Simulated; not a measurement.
# ZnC3: a trial structure relaxed

Aim: relax ZnC3 from this start, ReO3 type (Pm-3m, No. 221), and see where it ends.

Computed with an electronic-structure code (DFT PBE, scalar-relativistic, plane waves, PAW, unless a step's input says otherwise).

2 further runs of the same task are left out: 2 set aside as unsound or not needed.

## 1. The starting structure

It takes space group Pm-3m (No. 221, cubic). Conventional cell: a = 3.595 Å, b = 3.595 Å, c = 3.595 Å, α = 90.00°, β = 90.00°, γ = 90.00°. Zn (site symmetry m-3m) has 6 C at 1.80 Å as nearest neighbours. C (site symmetry 4/mmm) is surrounded by 2 Zn at 1.80 Å.

As a file:

```xyz
4
Lattice="3.5951 0.0000 0.0000 0.0000 3.5951 0.0000 0.0000 0.0000 3.5951" Properties=species:S:1:pos:R:3 pbc="T T T"
Zn    0.0000    0.0000    0.0000
C     1.7975    0.0000    0.0000
C     0.0000    1.7975    0.0000
C     0.0000    0.0000    1.7975
```

This is candidate A: ReO3 type (Pm-3m, No. 221).

## 2. A first look at the start (candidate A)

Input file input.yaml:

```yaml
crystal:
  lattice:
    - [3.5950519241, 0.0, 0.0]
    - [0.0, 3.5950519241, 0.0]
    - [0.0, 0.0, 3.5950519241]
  atoms:
    - { symbol: Zn, position: [0.0, 0.0, 0.0] }
    - { symbol: C, position: [0.5, 0.0, 0.0] }
    - { symbol: C, position: [0.0, 0.5, 0.0] }
    - { symbol: C, position: [0.0, 0.0, 0.5] }
basis:
  ecutwfc: 420
kpoints:
  mp_grid: { grid: [6, 6, 6] }
hamiltonian:
  xc: pbe
scf:
  occupations: { method: gaussian, width: 0.1 }
  lower_state_search: "off"
output:
  forces: true
  stress: true
  eigenvalues: true
```

On the command line:

```bash
> dft run input.yaml --threads 1 --pin off --max-ram 2560MiB --backend cpu --events-out ev --progress --plain --runs-dir out
```

The program printed (excerpt; [...] marks lines left out):

```text
Warning: RAYON_NUM_THREADS=1 ignored (pool sized by the plan → 1); use --threads N
[...]
Pseudopotentials: kind: paw
Pseudopotential: Zn, paw, valence charge 12, recommended cutoff 420 eV (normal), Zn.paw
Pseudopotential: C, paw, valence charge 4, recommended cutoff 420 eV (normal), C.paw
Functional definition: PBE
[...]
Crystal: 4 atoms, lattice volume = 46.464 Å³
Basis set: ecut = 420 eV, 925 PW (Γ), exchange–correlation on 50×50×50 points (8 copies of the dense FFT grid, shifted against one another)
Bands: 16, of which v1, the nominal top of the filled ones, is band 12 counted from 1 (11 counted from 0)
Symmetry: 48 space group operations
Space group: Pm-3m (ITA 221), of the structure as read, at distance tolerance 3.6e-5 Å
[...]
E sigma→0 (E₀):  -4054.527181 eV
Entropy (-TS):   -0.026783 eV (-6.696 meV/atom)
Fermi energy:    6.668332 eV
[...]
--- Forces (eV/Å), atoms counted from 1 ---
  atom   1  Zn     0.00000000     0.00000000     0.00000000
  atom   2  C      0.00000000    -0.00000000     0.00000000
  atom   3  C      0.00000000    -0.00000000    -0.00000000
  atom   4  C      0.00000000    -0.00000000     0.00000000
[...]
--- Stress (GPa, compression-positive) ---
       41.701731       0.000000       0.000000
        0.000000      41.701731       0.000000
        0.000000       0.000000      41.701731
  P = ⅓ Tr σ = 41.7017 GPa (417.017 kbar)
--- Band table (eV; the first three rows and the last of 20) ---
  k-point 0: bands = ["-8.4169", "-5.1025", "-5.1025", "-2.3541", "-2.3541", "-2.3541", "1.3561", "1.3561", "1.3561", "2.4752", "2.4752", "7.7537", "7.7537", "7.7537", "8.6508", "8.6508"]
[...]
```

Wall time 1.4 s (1 thread of Intel Xeon 6975P-C (Granite Rapids), shared host); peak memory 0.32 GiB.

The probe gives pressure 41.7 GPa, largest force 0.00 eV/Å, gap on this mesh none (metal). Stress or forces are large, so a loose relaxation on a coarse mesh comes first.

(Part 1 of 3 ends here.)
